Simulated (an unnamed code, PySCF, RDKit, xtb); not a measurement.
# AlSiH3Cl2O4: ranking a sample of isomers, part 3 of 4

A sample of isomers of AlSiH3Cl2O4 is drawn. Aim: find which of them has the lowest free energy at 298.15 K, then its properties. The sample is small against all isomers, and the most stable one of this formula need not be in it.

xtb, the unnamed code and PySCF; isolated molecules. Earlier steps stand in the parts before.

## 6. The relaxed candidates

```
label     spin  r2SCAN-D4/def2-SVP (kcal/mol)  PBE0-D4/def2-SVP, relaxed (kcal/mol)                                                     note
c212b  singlet                            0.0                                   0.0  rearranged to [OH][Si]1([OH])[O][Al]([Cl])([Cl])[OH]1 ‡
c963c  singlet                            6.4                                  19.7                                    same minimum as c963b
c963b  singlet                            6.4                                  19.7
c538a  singlet                           15.3                                  27.5
```

‡ marks the bonded skeleton alone, with all bonds drawn single: no Lewis structure was assigned that passes a check against the bond lengths.

c212b: Bond lengths: Al1–Cl2 2.101 Å, Al1–Cl3 2.103 Å, Al1–O6 1.949 Å, Al1–O7 1.779 Å, O4–Si8 1.634 Å, O5–Si8 1.629 Å, O6–Si8 1.748 Å, O7–Si8 1.616 Å, O4–H9 0.963 Å, O5–H10 0.962 Å, O6–H11 0.964 Å. Some angles: Cl2–Al1–Cl3 117.7°, Cl2–Al1–O6 108.0°, Cl2–Al1–O7 118.7°, Cl3–Al1–O6 109.0°, Cl3–Al1–O7 115.9°, O6–Al1–O7 79.6°, Al1–O6–Si8 89.6°, Al1–O7–Si8 100.3°, O4–Si8–O5 107.9°, O4–Si8–O6 113.2°.

c963c: Bond lengths: Al1–Cl2 2.076 Å, Al1–O4 1.689 Å, Al1–O5 1.712 Å, Cl3–Si8 2.058 Å, O5–Si8 1.624 Å, O6–Si8 1.640 Å, O7–Si8 1.653 Å, O4–H9 0.966 Å, O6–H10 0.962 Å, O7–H11 0.962 Å. Some angles: Cl2–Al1–O4 121.9°, Cl2–Al1–O5 119.2°, O4–Al1–O5 118.8°, Al1–O5–Si8 132.8°, Cl3–Si8–O5 108.7°, Cl3–Si8–O6 108.9°, Cl3–Si8–O7 110.8°, O5–Si8–O6 114.6°, O5–Si8–O7 106.2°, O6–Si8–O7 107.7°.

c963b: Bond lengths: Al1–Cl2 2.076 Å, Al1–O4 1.689 Å, Al1–O5 1.712 Å, Cl3–Si8 2.058 Å, O5–Si8 1.624 Å, O6–Si8 1.653 Å, O7–Si8 1.640 Å, O4–H9 0.966 Å, O6–H10 0.962 Å, O7–H11 0.962 Å. Some angles: Cl2–Al1–O4 121.9°, Cl2–Al1–O5 119.2°, O4–Al1–O5 118.9°, Al1–O5–Si8 132.9°, Cl3–Si8–O5 108.6°, Cl3–Si8–O6 110.8°, Cl3–Si8–O7 108.9°, O5–Si8–O6 106.2°, O5–Si8–O7 114.5°, O6–Si8–O7 107.7°.

c538a: Bond lengths: Al1–O4 1.680 Å, Al1–O5 1.705 Å, Al1–O6 1.703 Å, Cl2–Si8 2.043 Å, Cl3–Si8 2.051 Å, O6–Si8 1.640 Å, O7–Si8 1.634 Å, O4–H9 0.958 Å, O5–H10 0.959 Å, O7–H11 0.976 Å. Some angles: O4–Al1–O5 122.8°, O4–Al1–O6 126.6°, O5–Al1–O6 110.6°, Al1–O6–Si8 129.9°, Cl2–Si8–Cl3 107.9°, Cl2–Si8–O6 109.7°, Cl2–Si8–O7 109.2°, Cl3–Si8–O6 108.2°, Cl3–Si8–O7 110.9°, O6–Si8–O7 111.0°.

## 7. Harmonic analysis of the finalists

The lowest few in one piece go on as finalists. In this search the thermal terms come from GFN2-xTB at its own nearest minimum. The first, c212b:

The input, start.xyz:

```xyz
11
c212b
Al    -0.286271     1.435011     0.830105
Cl    -0.884396     3.018329     2.075356
Cl    -0.207611    -0.492597     1.668245
O      1.447905     0.884262    -2.554477
O      1.039668     3.441358    -2.050064
O      1.461382     1.877320     0.089209
O     -0.683144     1.513149    -0.902390
Si     0.754855     1.931511    -1.509068
H      1.153427    -0.031344    -2.505922
H      1.209917     3.550299    -2.990290
H      2.220003     2.385226     0.397907
```

The run is started by

```sh
$ xtb start.xyz --gfn 2 --ohess tight
```

The program printed (excerpt; [...] marks lines left out):

```text
[...]
         ::                     SUMMARY                     ::
         :::::::::::::::::::::::::::::::::::::::::::::::::::::
         :: total energy             -30.100549217145 Eh    ::
         :: gradient norm              0.000241649489 Eh/a0 ::
         :: HOMO-LUMO gap              6.316491317587 eV    ::
         ::.................................................::
         :: SCC energy               -30.241755619946 Eh    ::
         :: -> isotropic ES            0.159344139755 Eh    ::
         :: -> anisotropic ES         -0.004851216336 Eh    ::
         :: -> anisotropic XC         -0.006026879804 Eh    ::
         :: -> dispersion             -0.010084784131 Eh    ::
         :: repulsion energy           0.141206402801 Eh    ::
         :: add. restraining           0.000000000000 Eh    ::
         :: total charge              -0.000000000000 e     ::
         :::::::::::::::::::::::::::::::::::::::::::::::::::::
[...]
          | TOTAL ENERGY              -30.100549217159 Eh   |
          | TOTAL ENTHALPY            -30.038289387185 Eh   |
          | TOTAL FREE ENERGY         -30.088561554287 Eh   |
          | GRADIENT NORM               0.000241656848 Eh/α |
[...]
```

## 8. Thermal terms of the finalists

As xtb prints them, at 298.15 K, with its own treatment of low modes:

```
label                                     SMILES     spin  lowest mode (cm⁻¹)  zero-point (kcal/mol)  G − E (kcal/mol)
c212b  [OH][Si]1([OH])[O][Al]([Cl])([Cl])[OH]1 ‡  singlet                  48                   31.3               7.5
c963b              [OH][Al]([Cl])[O][Si](O)(O)Cl  singlet                  11                   30.3               5.4
c538a             [OH][Al]([OH])[O][Si](O)(Cl)Cl  singlet                 21i                   29.6               5.4
```

‡ marks the bonded skeleton alone, with all bonds drawn single: no Lewis structure was assigned that passes a check against the bond lengths.

c538a keeps an imaginary mode, a small one that points to a nearly free motion; the harmonic terms are rough for it.

## 9. The final energy

Each finalist gets a single point at CCSD(T)/def2-SVP + MP2/def2-TZVPP - MP2/def2-SVP.

c212b, CCSD(T)/def2-SVP:

The input, input.yaml:

```yaml
crystal:
  periodic: [false, false, false]
  atoms:
    - symbol: Al
      position_ang: [-0.286271, 1.435011, 0.830105]
    - symbol: Cl
      position_ang: [-0.884396, 3.018329, 2.075356]
    - symbol: Cl
      position_ang: [-0.207611, -0.492597, 1.668245]
    - symbol: O
      position_ang: [1.447905, 0.884262, -2.554477]
    - symbol: O
      position_ang: [1.039668, 3.441358, -2.050064]
    - symbol: O
      position_ang: [1.461382, 1.877320, 0.089209]
    - symbol: O
      position_ang: [-0.683144, 1.513149, -0.902390]
    - symbol: Si
      position_ang: [0.754855, 1.931511, -1.509068]
    - symbol: H
      position_ang: [1.153427, -0.031344, -2.505922]
    - symbol: H
      position_ang: [1.209917, 3.550299, -2.990290]
    - symbol: H
      position_ang: [2.220003, 2.385226, 0.397907]
basis:
  gaussian:
    orbitals: def2-SVP
correlation:
  method: ccsd_t
  frozen_orbitals: {Al: 5, O: 1, H: 0, Cl: 5, Si: 5}
```

The run is started by

```sh
$ dft run input.yaml --threads 2 --pin off --max-ram 6090MiB --events-out events.jsonl --progress --plain --runs-dir runs
```

The program printed (excerpt; [...] marks lines left out):

```text
Warning: RAYON_NUM_THREADS=2 ignored (pool sized by the plan → 2); use --threads N
Functional definition: HF
  name "HF"
[...]
1309 factors; integrals over basis functions are off by at most 9.8e-4 eV
[...]
mean field -47641.67774351 eV, -1750.7993643850 hartree, gradient 3.1e-6 eV, S^2 0.000000; 0 other end points of the search recorded, 0 dependent functions left out
24 core orbitals not correlated: weight in the atoms' cores, before any rotation towards them, 1.000 or more for the frozen orbitals, at most 0.000 for the correlated occupied ones
reference -47641.67774351 eV, -1750.7993643850 hartree; 24, 24 occupied and 95, 95 virtual orbitals, 1309 factors
second order -31.17499044 eV of doubles, -0.00000000 eV of singles
cycle   1  -31.55008381 eV  change   -3.8e-1 eV  update   1.1e-1
[...]
cycle   9  -32.29882660 eV  change   -5.2e-6 eV  update   1.0e-5
perturbative correction -0.68497852 eV, -0.0251724962 hartree
Total energy: -47674.66154863 eV, -1752.0114968658 hartree
```

It took 15 s on 2 threads of Intel Xeon 6975P-C (Granite Rapids), shared host; peak memory 1 GiB.

## 10. c212b at MP2/def2-TZVPP

The input, input.yaml:

```yaml
basis:
  gaussian:
    orbitals: def2-TZVPP
crystal:
  periodic: [false, false, false]
  atoms:
    - {symbol: Al, position_ang: [-0.286271, 1.435011, 0.830105]}
    - {symbol: Cl, position_ang: [-0.884396, 3.018329, 2.075356]}
    - {symbol: Cl, position_ang: [-0.207611, -0.492597, 1.668245]}
    - {symbol: O, position_ang: [1.447905, 0.884262, -2.554477]}
    - {symbol: O, position_ang: [1.039668, 3.441358, -2.050064]}
    - {symbol: O, position_ang: [1.461382, 1.877320, 0.089209]}
    - {symbol: O, position_ang: [-0.683144, 1.513149, -0.902390]}
    - {symbol: Si, position_ang: [0.754855, 1.931511, -1.509068]}
    - {symbol: H, position_ang: [1.153427, -0.031344, -2.505922]}
    - {symbol: H, position_ang: [1.209917, 3.550299, -2.990290]}
    - {symbol: H, position_ang: [2.220003, 2.385226, 0.397907]}
correlation:
  method: mp2
  frozen_orbitals: {Al: 5, O: 1, H: 0, Cl: 5, Si: 5}
```

The run is started by

```sh
$ dft run input.yaml --threads 2 --pin off --max-ram 6090MiB --events-out events.jsonl --progress --plain --runs-dir runs
```

The program printed (excerpt; [...] marks lines left out):

```text
Warning: RAYON_NUM_THREADS=2 ignored (pool sized by the plan → 2); use --threads N
Functional definition: HF
  name "HF"
[...]
2042 factors; integrals over basis functions are off by at most 9.0e-4 eV
[...]
mean field -47666.33180599 eV, -1751.7053844701 hartree, gradient 4.5e-6 eV, S^2 0.000000; 0 other end points of the search recorded, 0 dependent functions left out
24 core orbitals not correlated: weight in the atoms' cores, before any rotation towards them, 1.000 or more for the frozen orbitals, at most 0.000 for the correlated occupied ones
reference -47666.33180599 eV, -1751.7053844701 hartree; 24, 24 occupied and 286, 286 virtual orbitals, 2042 factors
second order -41.02102960 eV of doubles, -0.00000000 eV of singles
Total energy: -47707.35283559 eV, -1753.2128795028 hartree
```

Wall time 12 s (2 threads of Intel Xeon 6975P-C (Granite Rapids), shared host); peak memory 1.2 GiB.

## 11. c963b at CCSD(T)/def2-SVP

The input, input.yaml:

```yaml
crystal:
  periodic: [false, false, false]
  atoms:
    - {symbol: Al, position_ang: [-0.076457, 0.407110, 2.029942]}
    - {symbol: Cl, position_ang: [0.715127, -0.384184, 3.778891]}
    - {symbol: Cl, position_ang: [1.791943, 1.125638, -1.876401]}
    - {symbol: O, position_ang: [-1.693586, 0.179059, 1.599076]}
    - {symbol: O, position_ang: [0.934105, 1.321335, 0.993117]}
    - {symbol: O, position_ang: [-0.940646, 1.913447, -0.739444]}
    - {symbol: O, position_ang: [1.035486, 3.666369, -0.431472]}
    - {symbol: Si, position_ang: [0.675168, 2.066772, -0.426372]}
    - {symbol: H, position_ang: [-1.962637, 0.612382, 0.778655]}
    - {symbol: H, position_ang: [-1.295167, 2.410591, -1.483186]}
    - {symbol: H, position_ang: [1.962713, 3.915130, -0.487924]}
basis:
  gaussian:
    orbitals: def2-SVP
correlation:
  method: ccsd_t
  frozen_orbitals: {Al: 5, O: 1, H: 0, Cl: 5, Si: 5}
```

The run is started by

```sh
$ dft run input.yaml --threads 2 --pin off --max-ram 6090MiB --events-out events.jsonl --progress --plain --runs-dir runs
```

The program printed (excerpt; [...] marks lines left out):

```text
Warning: RAYON_NUM_THREADS=2 ignored (pool sized by the plan → 2); use --threads N
Functional definition: HF
  name "HF"
[...]
1309 factors; integrals over basis functions are off by at most 8.0e-4 eV
[...]
mean field -47640.86758154 eV, -1750.7695914816 hartree, gradient 2.8e-6 eV, S^2 0.000000; 0 other end points of the search recorded, 0 dependent functions left out
24 core orbitals not correlated: weight in the atoms' cores, before any rotation towards them, 1.000 or more for the frozen orbitals, at most 0.000 for the correlated occupied ones
reference -47640.86758154 eV, -1750.7695914816 hartree; 24, 24 occupied and 95, 95 virtual orbitals, 1309 factors
second order -31.14720075 eV of doubles, -0.00000000 eV of singles
cycle   1  -31.51732570 eV  change   -3.7e-1 eV  update   1.2e-1
[...]
cycle   9  -32.27892746 eV  change   -1.0e-5 eV  update   1.7e-5
perturbative correction -0.67825763 eV, -0.0249255080 hartree
Total energy: -47673.82476662 eV, -1751.9807456943 hartree
```

Run time: 17 s. Hardware: 2 threads of Intel Xeon 6975P-C (Granite Rapids), shared host; peak memory 1 GiB.

## 12. Putting it together

Energies in kcal/mol from c212b; G adds the thermal terms to the CCSD(T)/def2-SVP + MP2/def2-TZVPP - MP2/def2-SVP energy.

```
label                                     SMILES     spin  PBE0-D4/def2-SVP  HF/def2-SVP  MP2/def2-SVP  CCSD(T)/def2-SVP + MP2/def2-TZVPP - MP2/def2-SVP     G  share at equilibrium     T1
c212b  [OH][Si]1([OH])[O][Al]([Cl])([Cl])[OH]1 ‡  singlet               0.0          0.0           0.0                                               0.0   0.0               100.0 %  0.011
c963b              [OH][Al]([Cl])[O][Si](O)(O)Cl  singlet              19.7         18.7          19.3                                              15.9  13.8               < 0.1 %  0.012
c538a             [OH][Al]([OH])[O][Si](O)(Cl)Cl  singlet              27.5         30.2          27.6                                              25.2  23.1               < 0.1 %  0.012
```

‡ marks the bonded skeleton alone, with all bonds drawn single: no Lewis structure was assigned that passes a check against the bond lengths.

Lowest found: c212b, `[OH][Si]1([OH])[O][Al]([Cl])([Cl])[OH]1` ‡, a singlet. Bond lengths: Al1–Cl2 2.101 Å, Al1–Cl3 2.103 Å, Al1–O6 1.949 Å, Al1–O7 1.779 Å, O4–Si8 1.634 Å, O5–Si8 1.629 Å, O6–Si8 1.748 Å, O7–Si8 1.616 Å, O4–H9 0.963 Å, O5–H10 0.962 Å, O6–H11 0.964 Å. Some angles: Cl2–Al1–Cl3 117.7°, Cl2–Al1–O6 108.0°, Cl2–Al1–O7 118.7°, Cl3–Al1–O6 109.0°, Cl3–Al1–O7 115.9°, O6–Al1–O7 79.6°, Al1–O6–Si8 89.6°, Al1–O7–Si8 100.3°, O4–Si8–O5 107.9°, O4–Si8–O6 113.2°.

```xyz
11

Al   -0.2863    1.4350    0.8301
Cl   -0.8844    3.0183    2.0754
Cl   -0.2076   -0.4926    1.6682
O     1.4479    0.8843   -2.5545
O     1.0397    3.4414   -2.0501
O     1.4614    1.8773    0.0892
O    -0.6831    1.5131   -0.9024
Si    0.7549    1.9315   -1.5091
H     1.1534   -0.0313   -2.5059
H     1.2099    3.5503   -2.9903
H     2.2200    2.3852    0.3979
```

‡ marks the bonded skeleton alone, with all bonds drawn single: no Lewis structure was assigned that passes a check against the bond lengths.

(Continued in part 4 of 4.)
